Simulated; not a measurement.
# Zn3SeS2: further runs on a relaxed guess, part 3 of 4

Aim: for this structure of Zn3SeS2, compute bands, density of states and charges, tighten the relaxation, test it by its phonons and get its elastic tensor.

DFT PBE, scalar-relativistic, plane waves, PAW. The steps go on from the part before.

### 5 Linear response at Γ

input.yaml reads:

```yaml
crystal:
  lattice:
    - [-1.9587867, 1.9587867, 8.3070959]
    - [1.9587867, -1.9587867, 8.3070959]
    - [1.9587867, 1.9587867, -8.3070959]
  atoms:
    - { symbol: Zn, position: [0.660712, 0.660712, 0.0] }
    - { symbol: Zn, position: [0.0, 0.0, 0.0] }
    - { symbol: Zn, position: [0.339288, 0.339288, 0.0] }
    - { symbol: Se, position: [0.75, 0.25, 0.5] }
    - { symbol: S, position: [0.080347, 0.580347, 0.5] }
    - { symbol: S, position: [0.419653, 0.919653, 0.5] }
basis:
  ecutwfc: 420
kpoints:
  mp_grid: { grid: [10, 10, 10] }
hamiltonian:
  xc: pbe
scf:
  occupations: { method: fixed }
output:
  eigenvalues: true
phonons:
  method: dfpt
  dielectric: true
  rigid_motions: translations
  eigenvectors: true
```

Command:

```
dft run input.yaml --threads 4 --pin off --max-ram 8192MiB --backend cpu --events-out ev --progress --plain --runs-dir out
```

The program printed:

```text
Warning: RAYON_NUM_THREADS=4 ignored (pool sized by the plan → 4); use --threads N
Engine: dft, aarch64-unknown-linux-gnu
Pseudopotentials: kind: paw
Pseudopotential: Zn, paw, valence charge 12, recommended cutoff 420 eV (normal), Zn.paw
Pseudopotential: Se, paw, valence charge 16, recommended cutoff 420 eV (normal), Se.paw
Pseudopotential: S, paw, valence charge 6, recommended cutoff 420 eV (normal), S.paw
Functional definition: PBE
  parameter kappa = 0.804
  parameter beta = 0.06672455060314922
  exchange = pbe_x(kappa = kappa, mu = beta*pi^2/3)
  correlation = pbe_c(beta = beta)
Crystal: 6 atoms, lattice volume = 127.492 Å³
Basis set: ecut = 420 eV, 2527 PW (Γ), exchange–correlation on 120×120×120 points (8 copies of the dense FFT grid, shifted against one another)
Bands: 39, of which v1, the nominal top of the filled ones, is band 32 counted from 1 (31 counted from 0)
Symmetry: 8 space group operations
k-points: 504 of 1000 (irreducible under 1 space group operation, time reversal used)
Non-local potential: Zn, projectors of the file, l = 0: 2, l = 1: 2, l = 2: 3, l = 3: 1
Non-local potential: Se, projectors of the file, l = 0: 2, l = 1: 2, l = 2: 3, l = 3: 1
Non-local potential: S, projectors of the file, l = 0: 2, l = 1: 2, l = 2: 2
PAW form: soft (Blöchl's): semilocal exchange-correlation on the pseudo side does not see the compensation charge
PAW one-centre angular grid: Zn, 590 points (default); XC on 64 Gauss nodes
PAW one-centre angular grid: Se, 590 points (default); XC on 64 Gauss nodes
PAW one-centre angular grid: S, 110 points (default); XC on 64 Gauss nodes
Initial density: superposition of atomic densities (neutral atoms: chi_scale 0, normalization atom), corrected by the library's trained network
Initial wavefunctions: pseudopotential atomic-orbital guess
Functional: x = pbe(κ = 0.804, μ = 0.2195149727645171), c = pbe(β = 0.06672455060314922)
SCF iter   1: F=—  HF=-17234.955602 eV  |F-HF|=—  |Δ(HF+E_count)|=         —  Δρ=7.41e-4  dr2=1.18e-3  ethr=1.77e-3  ⟨swp⟩=5.0  Hψ=74214  notcnv=0  defer=2391
preconditioner: auto → Resta (q_TF=auto, 2.432 Å⁻¹)  ε∞=6.1  [insulator: Δε(μ)=1.617 eV  Ē_g=10.707 eV  n_scr=34 (ndim 8)  ℏωp=24.2 eV  f_vac=0.062  ε∞_Penn≈6.1]
SCF iter   2: F=—  HF=-17234.955366 eV  |F-HF|=—  |Δ(HF+E_count)|=   2.36e-4  Δρ=4.63e-4  dr2=3.97e-4  ethr=1.84e-6  ⟨swp⟩=2.0  Hψ=40776  notcnv=0  defer=2520
SCF iter   3: F=—  HF=-17234.955464 eV  |F-HF|=—  |Δ(HF+E_count)|=   9.78e-5  Δρ=3.30e-4  dr2=7.14e-5  ethr=6.21e-7  ⟨swp⟩=2.0  Hψ=36028  notcnv=0  defer=2520
SCF iter   4: F=—  HF=-17234.955406 eV  |F-HF|=—  |Δ(HF+E_count)|=   5.75e-5  Δρ=9.00e-5  dr2=9.77e-6  ethr=1.12e-7  ⟨swp⟩=2.0  Hψ=35020  notcnv=0  defer=1207
SCF iter   5: F=—  HF=-17234.955410 eV  |F-HF|=—  |Δ(HF+E_count)|=   3.63e-6  Δρ=4.30e-5  dr2=3.61e-6  ethr=1.53e-8  ⟨swp⟩=2.0  Hψ=35020  notcnv=0  defer=814
SCF iter   6: F=—  HF=-17234.955442 eV  |F-HF|=—  |Δ(HF+E_count)|=   3.21e-5  Δρ=1.96e-5  dr2=8.67e-7  ethr=5.65e-9  ⟨swp⟩=2.0  Hψ=35020  notcnv=0  defer=775
SCF iter   7: F=—  HF=-17234.955443 eV  |F-HF|=—  |Δ(HF+E_count)|=   8.18e-7  Δρ=6.85e-6  dr2=1.01e-7  ethr=1.35e-9  ⟨swp⟩=2.0  Hψ=32500  notcnv=0  defer=775
SCF iter   8: F=—  HF=-17234.955443 eV  |F-HF|=—  |Δ(HF+E_count)|=   1.42e-7  Δρ=1.73e-6  dr2=6.50e-9  ethr=1.58e-10  ⟨swp⟩=2.0  Hψ=35020  notcnv=0  defer=775
SCF iter   9: F=—  HF=-17234.955443 eV  |F-HF|=—  |Δ(HF+E_count)|=   1.05e-8  Δρ=8.63e-7  dr2=7.51e-10  ethr=1.02e-11  ⟨swp⟩=2.0  Hψ=32376  notcnv=0  defer=776
SCF iter  10: F=—  HF=-17234.955443 eV  |F-HF|=—  |Δ(HF+E_count)|=  7.64e-11  Δρ=6.36e-7  dr2=3.55e-10  ethr=1.17e-12  ⟨swp⟩=2.0  Hψ=35017  notcnv=0  defer=776
SCF iter  11: F=-17234.955443 eV  HF=-17234.955443 eV  |F-HF|=1.82e-11  |Δ(HF+E_count)|=  6.18e-11  Δρ=2.19e-7  dr2=5.87e-11  ethr=1.00e-12  ⟨swp⟩=11.3  Hψ=133216  notcnv=0
SCF 1 converged in 11 iterations: F = -17234.955443 eV  dr2 = 5.87e-11
NSCF: frozen V_eff on 4 k-points
DFPT response loops at Γ: preconditioner auto → Resta (q_TF=auto, 2.432 Å⁻¹)  ε∞=6.1 (no band partly filled); β = 1.00, the filter's whole step (`scf.mixing.beta` (0.50) is not read by the response loops at its default; to damp them type it under 1.00, their step now; it binds the ground state too); Broyden in place of MSR1
── the response to a field inside a basis, on 12×12×16 k-points: an SCF that follows is theirs, and a resumed run solves both again ──
Bands: 33, of which v1, the nominal top of the filled ones, is band 32 counted from 1 (31 counted from 0)
k-points: 624 of 2304 (irreducible under 2 space group operations, time reversal used)
Initial density: handed on by an earlier stage of this run
Initial wavefunctions: pseudopotential atomic-orbital guess (no wavefunctions were taken with the density)
Eigensolver: Dense (624 Hₖ)
SCF iter   1: F=—  HF=-17234.890039 eV  |F-HF|=—  |Δ(HF+E_count)|=         —  Δρ=2.91e-4  dr2=4.00e-5  ethr=1.00e-1
preconditioner: auto → Resta (q_TF=auto, 2.432 Å⁻¹)  ε∞=8.0  [insulator: Δε(μ)=1.677 eV  Ē_g=9.127 eV  n_scr=34 (ndim 8)  ℏωp=24.2 eV  f_vac=0.059  ε∞_Penn≈8.0]
SCF iter   2: F=—  HF=-17234.890059 eV  |F-HF|=—  |Δ(HF+E_count)|=   1.95e-5  Δρ=1.65e-4  dr2=1.44e-5  ethr=6.25e-8
SCF iter   3: F=—  HF=-17234.890067 eV  |F-HF|=—  |Δ(HF+E_count)|=   8.50e-6  Δρ=7.22e-5  dr2=3.55e-6  ethr=2.24e-8
SCF iter   4: F=—  HF=-17234.890065 eV  |F-HF|=—  |Δ(HF+E_count)|=   2.29e-6  Δρ=1.16e-5  dr2=1.74e-7  ethr=5.55e-9
SCF iter   5: F=-17234.890065 eV  HF=-17234.890065 eV  |F-HF|=7.33e-9  |Δ(HF+E_count)|=   2.16e-7  Δρ=4.45e-6  dr2=3.86e-8  ethr=2.72e-10
SCF 1 converged in 5 iterations: F = -17234.890065 eV  dr2 = 3.86e-8
DFPT response loops at Γ: preconditioner auto → Resta (q_TF=auto, 2.432 Å⁻¹)  ε∞=6.0 (no band partly filled); β = 1.00, the filter's whole step (`scf.mixing.beta` (0.50) is not read by the response loops at its default; to damp them type it under 1.00, their step now; it binds the ground state too); Broyden in place of MSR1
```

Run time: 36 min. Hardware: 4 threads of Arm Neoverse V2, shared host.

The run hit its time limit, so its numbers aren't used.

[end of part 3 of 4]
